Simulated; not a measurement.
# SiS4: what a guessed cell relaxes into, part 2 of 3

Where does this trial cell of SiS4 go when cell and atoms are let free?

DFT PBE, scalar-relativistic, plane waves, PAW. The steps go on from the part before.

### 4 Final relaxation

The end of the coarse run is made exact in the group found at a tolerance of 0.06 Å and reduced to its primitive cell.

input.yaml

```yaml
crystal:
  lattice:
    - [3.2599030868, 0.0, 0.0]
    - [-1.6299515434, 2.8231588871, 0.0]
    - [0.0, 0.0, 11.3602045594]
  atoms:
    - { symbol: Si, position: [0.0, 0.0, 0.5] }
    - { symbol: S, position: [0.3333333333, 0.6666666667, 0.0645011474] }
    - { symbol: S, position: [0.6666666667, 0.3333333333, 0.9354988526] }
    - { symbol: S, position: [0.3333333333, 0.6666666667, 0.617180341] }
    - { symbol: S, position: [0.6666666667, 0.3333333333, 0.382819659] }
basis:
  ecutwfc: 420
kpoints:
  mp_grid: { grid: [12, 12, 4] }
hamiltonian:
  xc: pbe
scf:
  occupations: { method: gaussian, width: 0.1 }
output:
  forces: true
  stress: true
  eigenvalues: true
  write_density: true
  write_potential: true
  elf: true
  volumetric_format: npy
relax:
  adjacent_minimum: "off"
  f_tol: 0.01
  max_steps: 80
  cell: { stress_tol: 0.05 }
```

Run with:

```
> dft run input.yaml --threads 1 --pin off --max-ram 2560MiB --backend cpu --events-out ev --progress --plain --runs-dir out
```

Standard output:

```text
Warning: RAYON_NUM_THREADS=1 ignored (pool sized by the plan → 1); use --threads N
Engine: dft, x86_64-unknown-linux-gnu
Pseudopotentials: kind: paw
Pseudopotential: Si, paw, valence charge 4, recommended cutoff 420 eV (normal), Si.paw
Pseudopotential: S, paw, valence charge 6, recommended cutoff 420 eV (normal), S.paw
Functional definition: PBE
  parameter kappa = 0.804
  parameter beta = 0.06672455060314922
  exchange = pbe_x(kappa = kappa, mu = beta*pi^2/3)
  correlation = pbe_c(beta = beta)
Crystal: 5 atoms, lattice volume = 104.551 Å³
Basis set: ecut = 420 eV, 2089 PW (Γ), exchange–correlation on 48×48×160 points (8 copies of the dense FFT grid, shifted against one another)
Bands: 19, of which v1, the nominal top of the filled ones, is band 14 counted from 1 (13 counted from 0)
Symmetry: 12 space group operations
Space group: P-3m1 (ITA 164), of the structure as read, at distance tolerance 4.7e-5 Å
k-points: 69 of 576
Non-local potential: Si, projectors of the file, l = 0: 2, l = 1: 2, l = 2: 2
Non-local potential: S, projectors of the file, l = 0: 2, l = 1: 2, l = 2: 2
PAW form: soft (Blöchl's): semilocal exchange-correlation on the pseudo side does not see the compensation charge
PAW one-centre angular grid: Si, 110 points (default); XC on 64 Gauss nodes
PAW one-centre angular grid: S, 110 points (default); XC on 64 Gauss nodes
Initial density: superposition of atomic densities (neutral atoms: chi_scale 0, normalization atom), corrected by the library's trained network
Initial wavefunctions: pseudopotential atomic-orbital guess
Functional: x = pbe(κ = 0.804, μ = 0.2195149727645171), c = pbe(β = 0.06672455060314922)
SCF iter   1: F=—  HF=-4243.630427 eV  |F-HF|=—  |Δ(HF+E_count)|=         —  Δρ=6.11e-3  dr2=6.74e-2  ethr=1.77e-3  ⟨swp⟩=6.9  Hψ=7852  notcnv=0
preconditioner: auto → LDOS  [metal: Δε(μ)=0.016 eV  Ē_g=9.476 eV  σ=0.100 eV  W_gap=0.09  n_scr=6 (ndim 8)  ℏωp=19.2 eV  f_vac=0.014  D(μ)=1.98/eV (n_scr^D=6)  β→1.0]
SCF iter   2: F=—  HF=-4243.624422 eV  |F-HF|=—  |Δ(HF+E_count)|=   6.01e-3  Δρ=5.34e-3  dr2=6.42e-2  ethr=2.41e-4  ⟨swp⟩=2.2  Hψ=2931  notcnv=0  defer=19
SCF iter   3: F=—  HF=-4243.610414 eV  |F-HF|=—  |Δ(HF+E_count)|=   1.40e-2  Δρ=8.00e-4  dr2=2.26e-3  ethr=2.29e-4  ⟨swp⟩=2.0  Hψ=2027  notcnv=0  defer=19
SCF iter   4: F=—  HF=-4243.610429 eV  |F-HF|=—  |Δ(HF+E_count)|=   1.42e-5  Δρ=3.17e-4  dr2=2.17e-4  ethr=8.09e-6  ⟨swp⟩=2.1  Hψ=2025  notcnv=0  defer=10
SCF iter   5: F=—  HF=-4243.610426 eV  |F-HF|=—  |Δ(HF+E_count)|=   2.23e-6  Δρ=1.11e-4  dr2=3.45e-5  ethr=7.76e-7  ⟨swp⟩=2.0  Hψ=1996  notcnv=0  defer=10
SCF iter   6: F=—  HF=-4243.610374 eV  |F-HF|=—  |Δ(HF+E_count)|=   5.23e-5  Δρ=4.60e-5  dr2=8.85e-6  ethr=1.23e-7  ⟨swp⟩=2.1  Hψ=1950  notcnv=0  defer=5
SCF iter   7: F=—  HF=-4243.610375 eV  |F-HF|=—  |Δ(HF+E_count)|=   8.15e-7  Δρ=9.18e-6  dr2=1.10e-7  ethr=3.16e-8  ⟨swp⟩=2.0  Hψ=1434  notcnv=0  defer=5
SCF iter   8: F=-4243.610375 eV  HF=-4243.610375 eV  |F-HF|=4.87e-9  |Δ(HF+E_count)|=   1.60e-8  Δρ=2.51e-6  dr2=1.38e-8  ethr=3.57e-10  ⟨swp⟩=11.8  Hψ=9980  notcnv=0
SCF 1 converged in 8 iterations: F = -4243.610375 eV  dr2 = 1.38e-8
relax step   1: F+E_penalty+E_count = -4243.61037487 eV  Δ(F+E_penalty+E_count) = +0.000e0 eV  max|allowed force component| = 1.689e-1 eV/Å  Δτ_max = 0.0000 Å  P = +0.014 GPa  Ω = 104.551 Å³  (8 SCF iters, dr2 threshold 1.00e-7 eV, accepted)
Crystal: 5 atoms, lattice volume = 104.828 Å³
Basis set: ecut = 420 eV, 2091 PW (Γ), exchange–correlation on 48×48×160 points (8 copies of the dense FFT grid, shifted against one another)
Initial density: handed on by an earlier stage of this run
Initial wavefunctions: those handed on with the density
iter 1 solved again at ethr=4.47e-6 eV; its pass at ethr=3.10e-3 eV (dr2=1.25e-3 eV) is discarded
SCF iter   1: F=—  HF=-4243.618723 eV  |F-HF|=—  |Δ(HF+E_count)|=         —  Δρ=1.06e-3  dr2=1.32e-3  ethr=4.47e-6  ⟨swp⟩=2.0  Hψ=9235  notcnv=0
preconditioner: auto → LDOS  [metal: Δε(μ)=0.064 eV  Ē_g=9.498 eV  σ=0.100 eV  W_gap=0.33  n_scr=8 (ndim 8)  ℏωp=19.2 eV  f_vac=0.023  D(μ)=2.24/eV (n_scr^D=6)  β→1.0]
SCF iter   2: F=—  HF=-4243.618706 eV  |F-HF|=—  |Δ(HF+E_count)|=   1.75e-5  Δρ=5.25e-4  dr2=1.04e-3  ethr=4.47e-6  ⟨swp⟩=2.1  Hψ=2061  notcnv=0
SCF iter   3: F=—  HF=-4243.618522 eV  |F-HF|=—  |Δ(HF+E_count)|=   1.84e-4  Δρ=2.05e-4  dr2=1.28e-4  ethr=3.73e-6  ⟨swp⟩=2.0  Hψ=1911  notcnv=0
SCF iter   4: F=—  HF=-4243.618475 eV  |F-HF|=—  |Δ(HF+E_count)|=   4.66e-5  Δρ=3.65e-5  dr2=4.46e-6  ethr=4.58e-7  ⟨swp⟩=2.0  Hψ=1891  notcnv=0
SCF iter   5: F=-4243.618475 eV  HF=-4243.618475 eV  |F-HF|=8.32e-8  |Δ(HF+E_count)|=   3.59e-7  Δρ=1.05e-5  dr2=2.01e-7  ethr=1.79e-9  ⟨swp⟩=9.0  Hψ=10862  notcnv=0
SCF 2 converged in 5 iterations: F = -4243.618475 eV  dr2 = 2.01e-7
relax step   2: F+E_penalty+E_count = -4243.61847484 eV  Δ(F+E_penalty+E_count) = -8.100e-3 eV  max|allowed force component| = 1.383e-1 eV/Å  Δτ_max = 0.0077 Å  P = +0.180 GPa  Ω = 104.828 Å³  energy of the carried Pulay correction = -1.508e-5 eV  (5 SCF iters, dr2 threshold 5.00e-7 eV, accepted)
Crystal: 5 atoms, lattice volume = 106.904 Å³
Basis set: ecut = 420 eV, 2163 PW (Γ), exchange–correlation on 48×48×160 points (8 copies of the dense FFT grid, shifted against one another)
iter 1 solved again at ethr=2.64e-5 eV; its pass at ethr=3.10e-3 eV (dr2=7.41e-3 eV) is discarded
SCF iter   1: F=—  HF=-4243.627026 eV  |F-HF|=—  |Δ(HF+E_count)|=         —  Δρ=1.84e-3  dr2=7.47e-3  ethr=2.64e-5  ⟨swp⟩=1.5  Hψ=8745  notcnv=0
preconditioner: auto → LDOS  [metal: Δε(μ)=0.041 eV  Ē_g=9.477 eV  σ=0.100 eV  W_gap=0.23  n_scr=8 (ndim 8)  ℏωp=19.0 eV  f_vac=0.049  D(μ)=2.38/eV (n_scr^D=6)  β→1.0]
SCF iter   2: F=—  HF=-4243.625749 eV  |F-HF|=—  |Δ(HF+E_count)|=   1.28e-3  Δρ=7.89e-4  dr2=4.60e-3  ethr=2.64e-5  ⟨swp⟩=2.0  Hψ=2109  notcnv=0
SCF iter   3: F=—  HF=-4243.625203 eV  |F-HF|=—  |Δ(HF+E_count)|=   5.46e-4  Δρ=2.57e-4  dr2=6.86e-4  ethr=1.64e-5  ⟨swp⟩=2.0  Hψ=1995  notcnv=0
SCF iter   4: F=—  HF=-4243.625118 eV  |F-HF|=—  |Δ(HF+E_count)|=   8.56e-5  Δρ=9.84e-5  dr2=9.61e-5  ethr=2.45e-6  ⟨swp⟩=2.0  Hψ=1627  notcnv=0
SCF iter   5: F=—  HF=-4243.625181 eV  |F-HF|=—  |Δ(HF+E_count)|=   6.36e-5  Δρ=3.03e-5  dr2=3.24e-6  ethr=3.43e-7  ⟨swp⟩=1.7  Hψ=1679  notcnv=0
SCF iter   6: F=-4243.625181 eV  HF=-4243.625181 eV  |F-HF|=3.11e-8  |Δ(HF+E_count)|=   9.36e-8  Δρ=8.29e-6  dr2=1.43e-7  ethr=1.79e-9  ⟨swp⟩=12.8  Hψ=11631  notcnv=0
SCF 3 converged in 6 iterations: F = -4243.625181 eV  dr2 = 1.43e-7
relax step   3: F+E_penalty+E_count = -4243.62518144 eV  Δ(F+E_penalty+E_count) = -6.707e-3 eV  max|allowed force component| = 4.330e-2 eV/Å  Δτ_max = 0.0341 Å  P = +0.158 GPa  Ω = 106.904 Å³  energy of the carried Pulay correction = -1.267e-4 eV  (6 SCF iters, dr2 threshold 5.00e-7 eV, accepted)
[... from here on, the SCF cycles and remarks between the steps are left out ...]
relax step   4: F+E_penalty+E_count = -4243.62838853 eV  Δ(F+E_penalty+E_count) = -3.207e-3 eV  max|allowed force component| = 5.164e-2 eV/Å  Δτ_max = 0.0324 Å  P = +0.139 GPa  Ω = 109.459 Å³  energy of the carried Pulay correction = -2.611e-4 eV  (6 SCF iters, dr2 threshold 1.17e-7 eV, accepted)
relax step   5: F+E_penalty+E_count = -4243.62995549 eV  Δ(F+E_penalty+E_count) = -1.567e-3 eV  max|allowed force component| = 3.683e-3 eV/Å  Δτ_max = 0.0182 Å  P = +0.017 GPa  Ω = 111.451 Å³  energy of the carried Pulay correction = -3.637e-4 eV  (6 SCF iters, dr2 threshold 1.67e-7 eV, accepted)
relax step   6: F+E_penalty+E_count = -4243.63020746 eV  Δ(F+E_penalty+E_count) = -2.520e-4 eV  max|allowed force component| = 1.244e-2 eV/Å  Δτ_max = 0.0161 Å  P = +0.054 GPa  Ω = 112.809 Å³  energy of the carried Pulay correction = -4.326e-4 eV  (7 SCF iters, dr2 threshold 7.49e-9 eV, accepted)
relax step   7: F+E_penalty+E_count = -4243.63019615 eV  Δ(F+E_penalty+E_count) = +1.131e-5 eV  max|allowed force component| = 1.657e-2 eV/Å  Δτ_max = 0.0010 Å  P = -0.052 GPa  Ω = 113.041 Å³  energy of the carried Pulay correction = -4.443e-4 eV  (6 SCF iters, dr2 threshold 1.66e-8 eV, accepted)
relax step   8: F+E_penalty+E_count = -4243.63022204 eV  Δ(F+E_penalty+E_count) = -2.589e-5 eV  max|allowed force component| = 2.031e-4 eV/Å  Δτ_max = 0.0016 Å  P = -0.000 GPa  Ω = 113.115 Å³  energy of the carried Pulay correction = -4.480e-4 eV  (4 SCF iters, dr2 threshold 1.72e-8 eV, accepted)
relax step   9: F+E_penalty+E_count = -4243.63189773 eV  Δ(F+E_penalty+E_count) = -1.676e-3 eV  max|allowed force component| = 4.438e-4 eV/Å  Δτ_max = 0.0000 Å  P = +0.023 GPa  Ω = 113.115 Å³  stress off target by 5.70e-2 GPa  SCF on the basis re-selected at this cell (its energy is not comparable with the rows above)  (5 SCF iters)
relax step  10: F+E_penalty+E_count = -4243.63220732 eV  Δ(F+E_penalty+E_count) = -3.096e-4 eV  max|allowed force component| = 6.543e-3 eV/Å  Δτ_max = 0.0164 Å  P = +0.024 GPa  Ω = 114.617 Å³  energy of the carried Pulay correction = -7.437e-5 eV  (7 SCF iters, dr2 threshold 8.13e-9 eV, accepted)
relax step  11: F+E_penalty+E_count = -4243.63224457 eV  Δ(F+E_penalty+E_count) = -3.725e-5 eV  max|allowed force component| = 2.875e-3 eV/Å  Δτ_max = 0.0099 Å  P = +0.021 GPa  Ω = 115.565 Å³  energy of the carried Pulay correction = -1.207e-4 eV  (6 SCF iters, dr2 threshold 6.26e-9 eV, accepted)
relax step  12: F+E_penalty+E_count = -4243.63223687 eV  Δ(F+E_penalty+E_count) = +7.701e-6 eV  max|allowed force component| = 2.965e-3 eV/Å  Δτ_max = 0.0022 Å  P = -0.000 GPa  Ω = 115.807 Å³  energy of the carried Pulay correction = -1.325e-4 eV  (7 SCF iters, accepted)
iter 1 solved again at ethr=2.07e-6 eV; its pass at ethr=3.10e-3 eV (dr2=5.81e-4 eV) is discarded
SCF iter   1: F=—  HF=-4243.632573 eV  |F-HF|=—  |Δ(HF+E_count)|=         —  Δρ=1.27e-5  dr2=1.84e-8  ethr=2.07e-6  ⟨swp⟩=3.1  Hψ=11433  notcnv=0
eigensolver tolerance schedule: the retry pair's looser diagonalisation over-reported the residual by 31645.73 of it (diagonalisation noise at an unbounded share of the residual, at the tolerance the schedule requests for it); recorded, not acted on — ethr = c·dr2/N_el stays at c = 1.0e-1
SCF iter   2: F=—  HF=-4243.632410 eV  |F-HF|=—  |Δ(HF+E_count)|=   1.63e-4  Δρ=2.06e-6  dr2=1.17e-8  ethr=6.56e-11  ⟨swp⟩=3.9  Hψ=3626  notcnv=0
SCF iter   3: F=—  HF=-4243.632410 eV  |F-HF|=—  |Δ(HF+E_count)|=  9.59e-10  Δρ=1.34e-6  dr2=6.70e-9  ethr=4.17e-11  ⟨swp⟩=2.0  Hψ=2009  notcnv=0
SCF iter   4: F=—  HF=-4243.632410 eV  |F-HF|=—  |Δ(HF+E_count)|=  7.87e-10  Δρ=4.78e-7  dr2=8.82e-10  ethr=2.39e-11  ⟨swp⟩=2.0  Hψ=1736  notcnv=0
SCF iter   5: F=—  HF=-4243.632410 eV  |F-HF|=—  |Δ(HF+E_count)|=  1.49e-10  Δρ=1.34e-7  dr2=6.42e-11  ethr=3.15e-12  ⟨swp⟩=2.0  Hψ=1831  notcnv=0
SCF iter   6: F=-4243.632410 eV  HF=-4243.632410 eV  |F-HF|=9.09e-13  |Δ(HF+E_count)|=  1.00e-11  Δρ=2.40e-8  dr2=1.03e-12  ethr=1.00e-12  ⟨swp⟩=7.7  Hψ=7201  notcnv=0
SCF 13 converged in 6 iterations: F = -4243.632410 eV  dr2 = 1.03e-12
relax step  13: F+E_penalty+E_count = -4243.63240994 eV  Δ(F+E_penalty+E_count) = -1.731e-4 eV  max|allowed force component| = 2.879e-3 eV/Å  Δτ_max = 0.0000 Å  P = +0.002 GPa  Ω = 115.807 Å³  stress off target by 1.37e-2 GPa  SCF on the basis re-selected at this cell (its energy is not comparable with the rows above)  (6 SCF iters)
basis re-selected at this cell: Δ(F+E_penalty+E_count) = -1.731e-4 eV, ΔP = +0.002 GPa vs the last step (what re-selecting the basis moved, of the pressure what is left beyond the Pulay correction that the steps carried, after the strain that the cell walked since its last selection, with what the two solves' SCF thresholds leave and, on support functions, any second-order correction that the steps lacked; it is no measure of the basis error at this ecutwfc). This SCF's stress stands 1.37e-2 GPa from its target on what of the cell is left free (relax.cell.stress_tol is 5.00e-2 GPa) and its largest allowed force component is 2.88e-3 eV/Å (relax.f_tol is 1.00e-2 eV/Å): within both
SCF converged after 6 iterations
Free energy (F): -4243.632410 eV
Harris-Foulkes:  -4243.632410 eV  (|F-HF|=9.09e-13)
Internal energy: -4243.620407 eV  (E = F + TS)
E sigma→0 (E₀):  -4243.626408 eV
Entropy (-TS):   -0.012003 eV (-2.401 meV/atom)
Fermi energy:    4.969179 eV
--- Per-component energies (eV) ---
  E_band       = -57.821296
  E_kinetic    = 467.288243
  E_local      = -1013.093290  (includes V_loc(G=0)·N_el)
  E_nonlocal   = 138.978890
  E_hartree    = 382.961277
  E_xc         = -442.191151
  E_vxc        = -394.794678  (∫ρ·V_xc dr)
  E_paw        = -2913.458451  (= ΣΔE_a)
  E_vpaw       = -22.123026  (= ΣTr[D̂ρ^β])
  E_aug_tail   = 0.000012  (compensation charges beyond the density's cutoff)
  E_ewald      = -864.105935
  E_smearing   = -0.012003  (= −TS)
  E_closure    = 0.000000  (closes the sum)
  Σ components = -4243.632410   (vs F -4243.632410, Δ=0.00e0)
--- Forces (eV/Å), atoms counted from 1 ---
  atom   1  Si     0.00000000     0.00000000     0.00000000
  atom   2  S     -0.00000000    -0.00000000    -0.00123818
  atom   3  S      0.00000000     0.00000000     0.00123818
  atom   4  S      0.00000000    -0.00000000     0.00287948
  atom   5  S      0.00000000     0.00000000    -0.00287948
  max |Σ_I F_I| component: 1.85e-17 eV/Å
--- Stress (GPa, compression-positive) ---
       -0.003539       0.000000      -0.000000
       -0.000000      -0.003539       0.000000
        0.000000       0.000000       0.013725
  P = ⅓ Tr σ = 0.0022 GPa (0.022 kbar)
--- Band table (eV; the first three rows and the last of 69) ---
  k-point 0: bands = ["-12.0476", "-11.8971", "-9.2887", "-6.5802", "-2.0865", "0.8109", "2.1715", "2.5551", "2.5551", "3.2783", "3.2783", "3.3684", "3.3684", "4.8584", "5.4824", "5.4824", "7.9075", "8.4569", "8.9658"]
  k-point 1: bands = ["-12.0475", "-11.8972", "-9.2886", "-6.5805", "-2.0828", "0.7817", "2.2164", "2.5551", "2.5551", "3.2783", "3.2783", "3.3684", "3.3684", "4.8317", "5.4824", "5.4824", "7.9002", "8.4569", "8.9658"]
  k-point 2: bands = ["-12.0474", "-11.8973", "-9.2885", "-6.5808", "-2.0791", "0.7538", "2.2605", "2.5551", "2.5551", "3.2783", "3.2783", "3.3684", "3.3684", "4.8045", "5.4824", "5.4824", "7.8930", "8.4569", "8.9658"]
  k-point 68: bands = ["-8.4007", "-8.4007", "-8.2649", "-8.2649", "-4.5666", "-1.7674", "-1.3739", "-1.3739", "-0.9310", "-0.2388", "-0.2388", "2.3928", "2.3928", "3.6529", "5.8247", "5.8247", "6.6808", "10.0140", "10.0140"]
--- Relaxed structure (11 steps of the walk, 11 accepted, 2 SCFs on fresh bases) ---
  F+E_penalty+E_count = -4243.63240994 eV   max|allowed force component| = 2.879e-3 eV/Å   (the final SCF, on the basis selected at the relaxed cell)
  cell:  # Å, volume = 115.8068 Å³
    - [3.2391310034448266, -3.3831460793143744e-33, -1.393930147357353e-17]
    - [-1.6195655017224133, 2.8051697351689997, 6.969650736786764e-18]
    - [-4.857608092540478e-17, -9.675572674613196e-33, 12.745195036084139]
  atoms:
    - { symbol: Si, position: [-1.5407439555097887e-33, -1.4280504610322762e-33, 0.5] }
    - { symbol: S, position: [0.33333333333333337, 0.6666666666666667, 0.05934067094375156] }
    - { symbol: S, position: [0.6666666666666667, 0.33333333333333337, 0.9406593290562482] }
    - { symbol: S, position: [0.33333333333333337, 0.6666666666666667, 0.604895967040731] }
    - { symbol: S, position: [0.6666666666666667, 0.33333333333333337, 0.39510403295926905] }
```

It took 56 s on 1 thread of Intel Xeon 6975P-C (Granite Rapids), shared host; peak memory 0.5 GiB.

The steps of the relaxation:

```csv
step,E - E(step 1) (eV/cell),largest force component (eV/Å),pressure (GPa),volume (Å³)
1,0.0000,0.1689,0.01,104.55
2,-0.0081,0.1383,0.18,104.83
3,-0.0148,0.0433,0.16,106.90
4,-0.0180,0.0516,0.14,109.46
5,-0.0196,0.0037,0.02,111.45
6,-0.0198,0.0124,0.05,112.81
7,-0.0198,0.0166,-0.05,113.04
8,-0.0198,0.0002,0.00,113.11
9,-0.0215,0.0004,0.02,113.11
10,-0.0218,0.0065,0.02,114.62
11,-0.0219,0.0029,0.02,115.57
12,-0.0219,0.0030,0.00,115.81
13,-0.0220,0.0029,0.00,115.81
```

Step 1 is the start. Steps 9, 13 each repeat the geometry before them on a plane-wave basis chosen anew, so the energy can jump there without any move.

|  | before | after | change |
| --- | --- | --- | --- |
| a (Å) | 3.260 | 3.239 | -0.6 % |
| b (Å) | 3.260 | 3.239 | -0.6 % |
| c (Å) | 11.360 | 12.745 | +12.2 % |
| volume (Å³/atom) | 20.91 | 23.16 | +10.8 % |
| shortest distance (Å) | 2.305 | 2.299 | -0.3 % |
| space group (0.01 Å) | P-3m1 | P-3m1 | same |

The end holds layers, chains or molecules that no bond joins, and this functional has no dispersion term, so the space between them comes out too large.

The run keeps the 12 symmetry operations of the start, so it could not have lowered the symmetry.

Density in a lattice plane of the grid's cell (edges 3.24 and 12.75 Å, at 0.333 of the third edge), which holds S.

Ten even steps from ' ' (0.01 e/Å³) to '@' (1.15 e/Å³):
```
--..--@@::@@
::  ::##@@##
      ..::..
            
            
            
..::..      
--**--..  ..
--++--..  ..
::::::......
--::--**%%##
--..--@@..@@
..  ..##@@##
      ..::..
            
            
            
::--::      
--==--......
::::::++##++
```
Columns run along the first of these edges and rows up along the second, over one cell in 6 and 20 even steps from the bottom left corner. Atoms in the plane (fractional): S at (0.67, 0.94), S at (0.67, 0.40).

ELF in the same plane.

Ten even steps from ' ' (0.00) to '@' (0.91):
```
**..**##  ##
##..##@@%%@@
--  --%%%%%%
      ......
            
--**==      
##%%**..  ..
##@@##::  ::
##@@##..  ..
==++==------
##--##%%##%%
##..####  ##
##  **@@@@@@
--  ==@@@@@@
      ..::..
            
--++--      
##@@##..  ..
**%%**::..::
======######
```
Columns run along the first of these edges and rows up along the second, over one cell in 6 and 20 even steps from the bottom left corner. Atoms in the plane (fractional): S at (0.67, 0.94), S at (0.67, 0.40).

Both are smooth fields of the valence electrons: close to the nuclei they are not physical.

Maxima of ELF outside the ion cores: 0.95 beside S, off the lines to its neighbours, 0.9 Å from S; 0.89 on the S–Si line, 0.9 Å from S.

### 5 Changing settings: pseudopotentials.kind paw, pseudopotentials.source jth, ecutwfc left out

input.yaml

```yaml
crystal:
  lattice:
    - [3.2391310034, 0.0, 0.0]
    - [-1.6195655017, 2.8051697352, 0.0]
    - [0.0, 0.0, 12.7451950361]
  atoms:
    - { symbol: Si, position: [0.0, 0.0, 0.5] }
    - { symbol: S, position: [0.3333333333, 0.6666666667, 0.0593406709] }
    - { symbol: S, position: [0.6666666667, 0.3333333333, 0.9406593291] }
    - { symbol: S, position: [0.3333333333, 0.6666666667, 0.604895967] }
    - { symbol: S, position: [0.6666666667, 0.3333333333, 0.395104033] }
kpoints:
  mp_grid: { grid: [12, 12, 4] }
hamiltonian:
  xc: pbe
  pseudopotentials: { kind: paw, source: jth }
scf:
  occupations: { method: gaussian, width: 0.1 }
output:
  forces: true
  eigenvalues: true
  stress: true
```

Run with:

```
> dft run input.yaml --threads 1 --pin off --max-ram 2560MiB --backend cpu --events-out ev --progress --plain --runs-dir out
```

Standard output, shortened:

```text
Warning: <dir> the checks of this Si dataset prove no rule for summing its radial tables, as where they were carried onto another mesh than they were made on, and Gregory's rule is taken, under which a leading mesh point left out moves its sums only by what lay on the interval it spanned. [...]
Warning: <dir> the checks of this S dataset prove no rule for summing its radial tables, as where they were carried onto another mesh than they were made on, and Gregory's rule is taken, under which a leading mesh point left out moves its sums only by what lay on the interval it spanned. [...]
Warning: RAYON_NUM_THREADS=1 ignored (pool sized by the plan → 1); use --threads N
[...]
[... 1 set-up line as earlier in the session ...]
[...]
Fermi energy:    5.045616 eV
[...]
--- Forces (eV/Å), atoms counted from 1 ---
  atom   1  Si     0.00000000     0.00000000     0.00000000
  atom   2  S     -0.00000000     0.00000000    -0.01659757
  atom   3  S     -0.00000000    -0.00000000     0.01659757
  atom   4  S     -0.00000000     0.00000000    -0.02120162
  atom   5  S     -0.00000000    -0.00000000     0.02120162
[...]
--- Stress (GPa, compression-positive) ---
       -0.070863       0.000000       0.000000
        0.000000      -0.070863      -0.000000
        0.000000       0.000000      -0.108308
  P = ⅓ Tr σ = -0.0833 GPa (-0.833 kbar)
--- Band table (eV; the first three rows and the last of 69) ---
  k-point 0: bands = ["-11.9722", "-11.8236", "-9.2118", "-6.5066", "-2.0120", "0.8862", "2.2463", "2.6380", "2.6380", "3.3792", "3.3792", "3.4478", "3.4478", "4.9381", "5.5606", "5.5606", "7.9808", "8.5237", "9.0282"]
[...]
```

Run time: 11 s. Hardware: 1 thread of Intel Xeon 6975P-C (Granite Rapids), shared host; peak memory 0.74 GiB.

| run | ending | energy change | pressure (GPa) | gap (eV) | force (eV/Å) | cycles | time |
| --- | --- | --- | --- | --- | --- | --- | --- |
| step 4 | converged | - | 0.0 | 0.00 | 0.00 | - | 56 s |
| variant | converged | not comparable | -0.1 | 0.00 | 0.02 | 9 | 11 s |

A change of potentials puts the total energy on another scale; pressure, gap, moments and forces, where computed, barely move.

(Continued in part 3 of 3.)
